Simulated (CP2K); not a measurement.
# UPBE/DZVP-MOLOPT-SR-GTH (core potential) run of CH4ClGeO (SMILES [CH3][Ge]([OH])[Cl])

Aim: the energy change on altering one bond length of CH4ClGeO at UPBE/DZVP-MOLOPT-SR-GTH (core potential), from 2 runs. 

The calculation is run with CP2K 2026.2.

1 further run of the same task is left out (set aside as unsound or not needed).

### 1 The system as given

The species is CH4ClGeO (8 atoms), meant as a doublet with charge 0. As SMILES, `[CH3][Ge]([OH])[Cl]`. Geometry: relaxed at PBE0-D4/def2-TZVP. This is one conformer, not always the lowest.

Bond lengths: C1–Ge2 1.958 Å, Ge2–O3 1.780 Å, Ge2–Cl4 2.184 Å, C1–H5 1.090 Å, C1–H6 1.092 Å, C1–H7 1.089 Å, O3–H8 0.961 Å. Angles: C1–Ge2–O3 104.8°, C1–Ge2–Cl4 109.0°, O3–Ge2–Cl4 106.9°, Ge2–C1–H5 109.2°, Ge2–C1–H6 107.2°, Ge2–C1–H7 109.9°, Ge2–O3–H8 113.2°, H5–C1–H6 110.0°, H5–C1–H7 110.2°, H6–C1–H7 110.2°.

### 2 The energy at UPBE/DZVP-MOLOPT-SR-GTH (core potential)

File calc.inp:

```
&FORCE_EVAL
   METHOD QS
   &DFT
      BASIS_SET_FILE_NAME BASIS_MOLOPT
      POTENTIAL_FILE_NAME GTH_POTENTIALS
      CHARGE 0
      MULTIPLICITY 2
      LSD T
      &QS
         METHOD GPW
         EPS_DEFAULT 1.0E-10
      &END QS
      # real-space grids
      &MGRID
         CUTOFF 400
         REL_CUTOFF 50
         NGRIDS 4
      &END MGRID
      # cluster boundary conditions
      &POISSON
         PERIODIC NONE
         POISSON_SOLVER MULTIPOLE
      &END POISSON
      # self-consistent field
      &SCF
         SCF_GUESS ATOMIC
         EPS_SCF 1.0E-06
         MAX_SCF 40
         &OT ON
            MINIMIZER DIIS
            PRECONDITIONER FULL_ALL
         &END OT
         &OUTER_SCF
            EPS_SCF 1.0E-06
            MAX_SCF 6
         &END OUTER_SCF
      &END SCF
      &XC
         &XC_FUNCTIONAL PBE
         &END XC_FUNCTIONAL
      &END XC
      # extra output
      &PRINT
         &MOMENTS
            PERIODIC F
            REFERENCE COM
            MAX_MOMENT 1
         &END MOMENTS
         &MO_CUBES
            NLUMO 3
            NHOMO -1
            WRITE_CUBE F
         &END MO_CUBES
         &HIRSHFELD OFF
         &END HIRSHFELD
      &END PRINT
   &END DFT
   &SUBSYS
      &CELL
         ABC [angstrom] 9.2 11.3 9.5
         PERIODIC NONE
      &END CELL
      &COORD
         C      0.070000     1.235100    -0.045900
         Ge    -0.661500    -0.553500     0.272700
         O      0.714600    -1.504600     0.880000
         Cl    -1.247100    -1.432100    -1.639400
         H      0.419500     1.652400     0.898100
         H      0.906900     1.122600    -0.737600
         H     -0.694800     1.876200    -0.480900
         H      0.584600    -2.453200     0.797100
      &END COORD
      &TOPOLOGY
         &CENTER_COORDINATES
         &END CENTER_COORDINATES
      &END TOPOLOGY
      &KIND C
         BASIS_SET DZVP-MOLOPT-SR-GTH-q4
         POTENTIAL GTH-PBE-q4
      &END KIND
      &KIND Ge
         BASIS_SET DZVP-MOLOPT-SR-GTH-q4
         POTENTIAL GTH-PBE-q4
      &END KIND
      &KIND O
         BASIS_SET DZVP-MOLOPT-SR-GTH-q6
         POTENTIAL GTH-PBE-q6
      &END KIND
      &KIND Cl
         BASIS_SET DZVP-MOLOPT-SR-GTH-q7
         POTENTIAL GTH-PBE-q7
      &END KIND
      &KIND H
         BASIS_SET DZVP-MOLOPT-SR-GTH-q1
         POTENTIAL GTH-PBE-q1
      &END KIND
   &END SUBSYS
&END FORCE_EVAL

&GLOBAL
   PROJECT calc
   RUN_TYPE ENERGY
   PRINT_LEVEL MEDIUM
&END GLOBAL
```

On the command line:

```bash
$ OMP_NUM_THREADS=1 cp2k.psmp calc.inp > calc.out
```

Output:

```text
CP2K| version string:                                       CP2K version 2026.2
[...]
 GLOBAL| Method name                                                        CP2K
[...]
 GLOBAL| Run type                                                         ENERGY
[...]
 DFT| Spin unrestricted (spin-polarized) Kohn-Sham calculation               UKS
 DFT| Multiplicity                                                             2
[...]
 DFT| Charge                                                                   0
[...]
 FUNCTIONAL| PBE:
 QS| Method:                                                                 GPW
[...]
 QS| Density cutoff [a.u.]:                                                200.0
[...]
 QS| Relative density cutoff [a.u.]:                                        25.0
[...]
                             - Atoms:                                          8
[...]
                             - Spherical basis functions:                     72
[...]
 Number of electrons:                                                         13
[...]
     1 OT DIIS     0.15E+00    4.4     0.11717719       -40.5736217312 -4.06E+01
[...]
    26 OT DIIS     0.15E+00    5.2     0.00000080       -43.0004984059 -5.29E-10
  *** SCF run converged in    26 steps ***
[...]
  Overlap energy of the core charge distribution:               0.00000110540398
  Self energy of the core charge distribution:               -102.57524283931507
  Core Hamiltonian energy:                                     27.83515264468670
  Hartree energy:                                              42.50943476302288
  Exchange-correlation energy:                                -10.76984407970209
  Total energy:                                               -43.00049840590360
[...]
                     Mulliken Population Analysis
 #  Atom  Element  Kind  Atomic population (alpha,beta) Net charge  Spin moment
       1     C        1         2.272137     2.106907    -0.379045     0.165230
       2     Ge       2         1.936660     1.309690     0.753650     0.626970
       3     O        3         3.288800     3.179813    -0.468613     0.108987
       4     Cl       4         3.703225     3.599541    -0.302766     0.103683
       5     H        5         0.455916     0.460647     0.083437    -0.004730
       6     H        5         0.460714     0.449771     0.089515     0.010943
       7     H        5         0.455971     0.460721     0.083308    -0.004751
       8     H        5         0.426577     0.432909     0.140513    -0.006332
 # Total charge and spin       13.000000    12.000000    -0.000000     1.000000
[...]
  Dipole moment [Debye]
    X= -0.1039320E+00 Y=  0.9999478E+00 Z=  0.1155333E+01  Total=      1.5314995
[...]
 HOMO - LUMO gap [eV] :    3.428925
 ENERGY| Total FORCE_EVAL ( QS ) energy [hartree]            -43.000498405903599
[...]
```

Wall time 2.3 min (1 thread of Intel Xeon Platinum 8259CL at 2.50GHz (Skylake/Cascade Lake), shared host); peak memory 1.1 GiB.

### 3 The distorted shape

File gas.inp:

```
&GLOBAL
  PROJECT gas
  RUN_TYPE ENERGY
  PRINT_LEVEL MEDIUM
&END GLOBAL

&FORCE_EVAL
  METHOD Quickstep
  &DFT
    BASIS_SET_FILE_NAME BASIS_MOLOPT
    POTENTIAL_FILE_NAME GTH_POTENTIALS
    MULTIPLICITY 2
    LSD T
    &QS
      METHOD GPW
      EPS_DEFAULT 1.0E-10
    &END QS
    &MGRID
      CUTOFF 400
      REL_CUTOFF 50
      NGRIDS 4
    &END MGRID
    &POISSON
      PERIODIC NONE
      POISSON_SOLVER MULTIPOLE
    &END POISSON
    &SCF
      SCF_GUESS ATOMIC
      EPS_SCF 1.0E-06
      MAX_SCF 30
      &OT
        MINIMIZER CG
        PRECONDITIONER FULL_ALL
      &END OT
      &OUTER_SCF
        EPS_SCF 1.0E-06
        MAX_SCF 10
      &END OUTER_SCF
    &END SCF
    &XC
      &XC_FUNCTIONAL PBE
      &END XC_FUNCTIONAL
    &END XC
    &PRINT
      &MOMENTS
        PERIODIC F
        REFERENCE COM
        MAX_MOMENT 1
      &END MOMENTS
      &MO_CUBES
        NLUMO 5
        NHOMO -1
        WRITE_CUBE F
      &END MO_CUBES
      &HIRSHFELD OFF
      &END HIRSHFELD
    &END PRINT
  &END DFT
  &SUBSYS
    &CELL
      ABC 9.4 11.6 9.7
      PERIODIC NONE
    &END CELL
    &COORD
      C     -0.342823     1.520425    -0.228087
      Ge    -1.074323    -0.268175     0.090513
      O      0.714600    -1.504600     0.880000
      Cl    -1.659923    -1.146775    -1.821587
      H      0.006677     1.937725     0.715913
      H      0.494077     1.407925    -0.919787
      H     -1.107623     2.161525    -0.663087
      H      0.584600    -2.453200     0.797100
    &END COORD
    &TOPOLOGY
      &CENTER_COORDINATES
      &END CENTER_COORDINATES
    &END TOPOLOGY
    &KIND C
      BASIS_SET DZVP-MOLOPT-SR-GTH-q4
      POTENTIAL GTH-PBE-q4
    &END KIND
    &KIND Ge
      BASIS_SET DZVP-MOLOPT-SR-GTH-q4
      POTENTIAL GTH-PBE-q4
    &END KIND
    &KIND O
      BASIS_SET DZVP-MOLOPT-SR-GTH-q6
      POTENTIAL GTH-PBE-q6
    &END KIND
    &KIND Cl
      BASIS_SET DZVP-MOLOPT-SR-GTH-q7
      POTENTIAL GTH-PBE-q7
    &END KIND
    &KIND H
      BASIS_SET DZVP-MOLOPT-SR-GTH-q1
      POTENTIAL GTH-PBE-q1
    &END KIND
  &END SUBSYS
&END FORCE_EVAL
```

On the command line:

```bash
$ OMP_NUM_THREADS=1 cp2k.psmp -i gas.inp > gas.out 2>&1
```

Output, shortened:

```text
CP2K| version string:                                       CP2K version 2026.2
[...]
 GLOBAL| Method name                                                        CP2K
[...]
 GLOBAL| Run type                                                         ENERGY
[...]
 DFT| Spin unrestricted (spin-polarized) Kohn-Sham calculation               UKS
 DFT| Multiplicity                                                             2
[...]
 DFT| Charge                                                                   0
[...]
 FUNCTIONAL| PBE:
 QS| Method:                                                                 GPW
[...]
 QS| Density cutoff [a.u.]:                                                200.0
[...]
 QS| Relative density cutoff [a.u.]:                                        25.0
[...]
                             - Atoms:                                          8
[...]
                             - Spherical basis functions:                     72
[...]
 Number of electrons:                                                         13
[...]
     1 OT CG       0.15E+00    4.7     0.10428285       -40.5207401390 -4.05E+01
[...]
     1 OT CG       0.15E+00   11.8     0.00000077       -42.9601030803 -3.13E-10
  *** SCF run converged in     1 steps ***
[...]
  Overlap energy of the core charge distribution:               0.00000100533454
  Self energy of the core charge distribution:               -102.57524283931507
  Core Hamiltonian energy:                                     27.52177208369864
  Hartree energy:                                              42.75716385979143
  Exchange-correlation energy:                                -10.66379718985688
  Total energy:                                               -42.96010308034734
[...]
                     Mulliken Population Analysis
 #  Atom  Element  Kind  Atomic population (alpha,beta) Net charge  Spin moment
       1     C        1         2.270060     2.102468    -0.372527     0.167592
       2     Ge       2         1.871994     1.408243     0.719763     0.463750
       3     O        3         3.373710     3.096198    -0.469907     0.277512
       4     Cl       4         3.680620     3.583376    -0.263996     0.097244
[...]
  Dipole moment [Debye]
    X= -0.1313529E+01 Y=  0.2143267E+01 Z=  0.1952861E+00  Total=      2.5213267
[...]
 HOMO - LUMO gap [eV] :    1.410025
 ENERGY| Total FORCE_EVAL ( QS ) energy [hartree]            -42.960103080347345
[...]
```

It took 4.8 min on 1 thread of Intel Xeon Platinum 8259CL at 2.50GHz (Skylake/Cascade Lake), shared host; peak memory 1.1 GiB.

### 4 Outcome

Level: UPBE/DZVP-MOLOPT-SR-GTH (core potential).

| quantity | value |
| --- | --- |
| first shape: total energy | -43.00050 Eh |
| first shape: dipole moment | 1.53 D |
| first shape: HOMO energy (highest over α and β) | -5.09 eV |
| first shape: LUMO energy (lowest over α and β) | -3.69 eV |
| first shape: ⟨S²⟩ | 0.752 |
| distorted shape: total energy | -42.96010 Eh |
| distorted shape: dipole moment | 2.52 D |
| distorted shape: HOMO energy (highest over α and β) | -5.72 eV |
| distorted shape: LUMO energy (lowest over α and β) | -4.57 eV |
| distorted shape: ⟨S²⟩ | 0.756 |
| energy change with the Ge2–O3 bond stretched from 1.780 to 2.313 Å | 1.099 eV |

**Reading.** With the Ge2–O3 bond stretched from 1.780 to 2.313 Å the energy rises by 1.10 eV (25 kcal/mol). The first shape isn't relaxed at this level, so the change isn't measured from a minimum.
